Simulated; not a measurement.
# CH₄ClFOSi: geometry optimisation

Aim: relax CH₄ClFOSi at this level.

Method: RKS wB97X-V/def2-SVP; program: unnamed code.

## Step 1: Where the work starts

9 atoms, charge 0, spin multiplicity 1.

Atoms are counted from 1 here; the program's logs count them from 0.

Bond lengths: F1–C2 1.371 Å, C2–Cl3 1.834 Å, C2–O4 1.349 Å, C2–H6 1.109 Å, O4–Si5 1.721 Å, Si5–H7 1.498 Å, Si5–H8 1.495 Å, Si5–H9 1.499 Å. Angles: F1–C2–Cl3 107.0°, F1–C2–O4 111.2°, F1–C2–H6 109.4°, Cl3–C2–O4 112.1°, Cl3–C2–H6 106.2°, O4–C2–H6 110.7°, C2–O4–Si5 123.9°, O4–Si5–H7 110.2°, O4–Si5–H8 103.7°, O4–Si5–H9 109.8°, H7–Si5–H8 111.7°, H7–Si5–H9 110.8°, H8–Si5–H9 110.4°.

Coordinates:

```mol
CH4ClFOSi
  3D, bonds by distance, orders not assigned

  9  8  0  0  0  0  0  0  0  0999 V2000
    1.5803    0.9807    0.0274 F   0  0
    1.1571   -0.1345    0.7038 C   0  0
    1.8304   -1.5886   -0.1874 Cl  0  0
   -0.1881   -0.1711    0.7914 O   0  0
   -1.2457    0.1888   -0.5177 Si  0  0
    1.6170   -0.1506    1.7128 H   0  0
   -0.7168   -0.4023   -1.7890 H   0  0
   -2.5386   -0.4423   -0.1111 H   0  0
   -1.4071    1.6734   -0.6474 H   0  0
  1  2  8  0
  2  3  8  0
  2  4  8  0
  2  6  8  0
  4  5  8  0
  5  7  8  0
  5  8  8  0
  5  9  8  0
M  END
```

## Step 2: Relaxation

The input, input.yaml:

```yaml
crystal:
  periodic: [false, false, false]
  atoms:
    - { symbol: F, position_ang: [1.580289, 0.980744, 0.027361] }
    - { symbol: C, position_ang: [1.15713, -0.134501, 0.703804] }
    - { symbol: Cl, position_ang: [1.830414, -1.588551, -0.187369] }
    - { symbol: O, position_ang: [-0.188101, -0.171091, 0.791408] }
    - { symbol: Si, position_ang: [-1.245689, 0.188818, -0.517731] }
    - { symbol: H, position_ang: [1.616994, -0.150587, 1.712841] }
    - { symbol: H, position_ang: [-0.716814, -0.402287, -1.78896] }
    - { symbol: H, position_ang: [-2.538621, -0.442264, -0.111114] }
    - { symbol: H, position_ang: [-1.407103, 1.673419, -0.64744] }
basis:
  gaussian: { orbitals: def2-SVP }
hamiltonian:
  xc: { name: wB97X-V }
output:
  forces: true
relax:
  f_tol: 0.003
  max_steps: 120
```

Run with:

```console
$ dft run input.yaml --threads 1 --pin off --max-ram 2560MiB --backend cpu --events-out ev --progress --plain --runs-dir out
```

What it wrote, shortened:

```text
Warning: RAYON_NUM_THREADS=1 ignored (pool sized by the plan → 1); use --threads N
[...]
Functional definition: wB97X-V
[...]
      + integral(e_c_pw_opposite_spin*poly(b97_u_opposite, cos0, cos1)) + vv10(b, c)
1015 factors; integrals over basis functions are off by at most 3.5e-4 eV
328 factors; integrals over basis functions are off by at most 4.2e-7 eV
[...]
mean field -26251.12140802 eV, -964.7109180956 hartree, gradient 2.6e-5 eV, S^2 0.000000; 0 other end points of the search recorded, 0 dependent functions left out
[...]
reference -26251.12140650 eV, -964.7109180396 hartree; 29, 29 occupied and 69, 69 virtual orbitals, 1015 factors
relax step   1: F+E_penalty+E_count = -26251.12140802 eV  Δ(F+E_penalty+E_count) = +0.000e0 eV  max|allowed force component| = 5.345e-1 eV/Å  Δτ_max = 0.0000 Å  (27 SCF iters, accepted)
[...]
relax step   3: F+E_penalty+E_count = -26251.14805611 eV  Δ(F+E_penalty+E_count) = -5.293e-3 eV  max|allowed force component| = 1.427e-1 eV/Å  Δτ_max = 0.0147 Å  (32 SCF iters, accepted)
[...]
relax step   5: F+E_penalty+E_count = -26251.14900113 eV  Δ(F+E_penalty+E_count) = -2.510e-4 eV  max|allowed force component| = 1.415e-2 eV/Å  Δτ_max = 0.0096 Å  (26 SCF iters, accepted)
[...]
relax step   7: F+E_penalty+E_count = -26251.14908411 eV  Δ(F+E_penalty+E_count) = -3.930e-5 eV  max|allowed force component| = 8.584e-3 eV/Å  Δτ_max = 0.0081 Å  (27 SCF iters, accepted)
[...]
relax step  11: F+E_penalty+E_count = -26251.14911825 eV  Δ(F+E_penalty+E_count) = -1.509e-6 eV  max|allowed force component| = 8.228e-4 eV/Å  Δτ_max = 0.0006 Å  (22 SCF iters, accepted)
1015 factors; integrals over basis functions are off by at most 3.5e-4 eV
328 factors; integrals over basis functions are off by at most 4.1e-7 eV
mean field -26251.14911825 eV, -964.7119364278 hartree, gradient 1.6e-5 eV, S^2 0.000000; 1 other end points of the search recorded, 0 dependent functions left out
[...]
reference -26251.14911673 eV, -964.7119363719 hartree; 29, 29 occupied and 69, 69 virtual orbitals, 1015 factors
Total energy: -26251.14911673 eV, -964.7119363719 hartree
Atom 0 at     1.582348     0.946293    -0.003337 Å, force    -0.000203    -0.000411     0.000112 eV/Å
Atom 1 at     1.161774    -0.143572     0.694495 Å, force     0.000438     0.000262     0.000013 eV/Å
Atom 2 at     1.804786    -1.594869    -0.146146 Å, force    -0.000528     0.000559     0.000236 eV/Å
Atom 3 at    -0.182091    -0.163869     0.773965 Å, force     0.000567     0.000048    -0.000269 eV/Å
Atom 4 at    -1.243538     0.191876    -0.509558 Å, force     0.000493    -0.000823    -0.000375 eV/Å
Atom 5 at     1.611782    -0.123721     1.698416 Å, force    -0.000427    -0.000216    -0.000048 eV/Å
Atom 6 at    -0.702081    -0.358878    -1.779212 Å, force     0.000026     0.000266    -0.000190 eV/Å
Atom 7 at    -2.519191    -0.462854    -0.132283 Å, force    -0.000021     0.000569     0.000397 eV/Å
Atom 8 at    -1.425292     1.663293    -0.613540 Å, force    -0.000345    -0.000253     0.000124 eV/Å
Dipole moment:    -0.213245     0.094112     0.071862 e Å
```

Wall time 2.8 min (1 thread of Arm Neoverse V2, shared host); peak memory 0.31 GiB.

Energy and force along the way:

```
step  energy from step 1 (eV)  largest force component (eV/Å)
   1                   0.0000                          0.5345
   2                  -0.0214                          0.2522
   3                  -0.0266                          0.1427
   4                  -0.0273                          0.0691
   5                  -0.0276                          0.0142
   6                  -0.0276                          0.0152
   7                  -0.0277                          0.0086
   8                  -0.0277                          0.0058
   9                  -0.0277                          0.0069
  10                  -0.0277                          0.0054
  11                  -0.0277                          0.0008
```

Bonds that changed most:

```
  bond  before (Å)  after (Å)  change (Å)
C2–Cl3       1.834      1.796      -0.037
O4–Si5       1.721      1.703      -0.018
Si5–H9       1.499      1.486      -0.013
Si5–H8       1.495      1.483      -0.012
Si5–H7       1.498      1.486      -0.012
 F1–C2       1.371      1.361      -0.011
 C2–H6       1.109      1.100      -0.009
 C2–O4       1.349      1.346      -0.002
```

## Step 3: Summary of results

| quantity | value |
| --- | --- |
| energy gained | 0.0277 eV |
| root mean square move | 0.035 Å |
| dipole moment | 1.17 D |

What this shows: Bond lengths: F1–C2 1.361 Å, C2–Cl3 1.796 Å, C2–O4 1.346 Å, C2–H6 1.100 Å, O4–Si5 1.703 Å, Si5–H7 1.486 Å, Si5–H8 1.483 Å, Si5–H9 1.486 Å. Angles: F1–C2–Cl3 107.2°, F1–C2–O4 110.5°, F1–C2–H6 109.1°, Cl3–C2–O4 111.9°, Cl3–C2–H6 107.2°, O4–C2–H6 110.8°, C2–O4–Si5 125.1°, O4–Si5–H7 109.8°, O4–Si5–H8 104.6°, O4–Si5–H9 109.6°, H7–Si5–H8 111.5°, H7–Si5–H9 110.6°, H8–Si5–H9 110.5°. No frequencies were computed here.
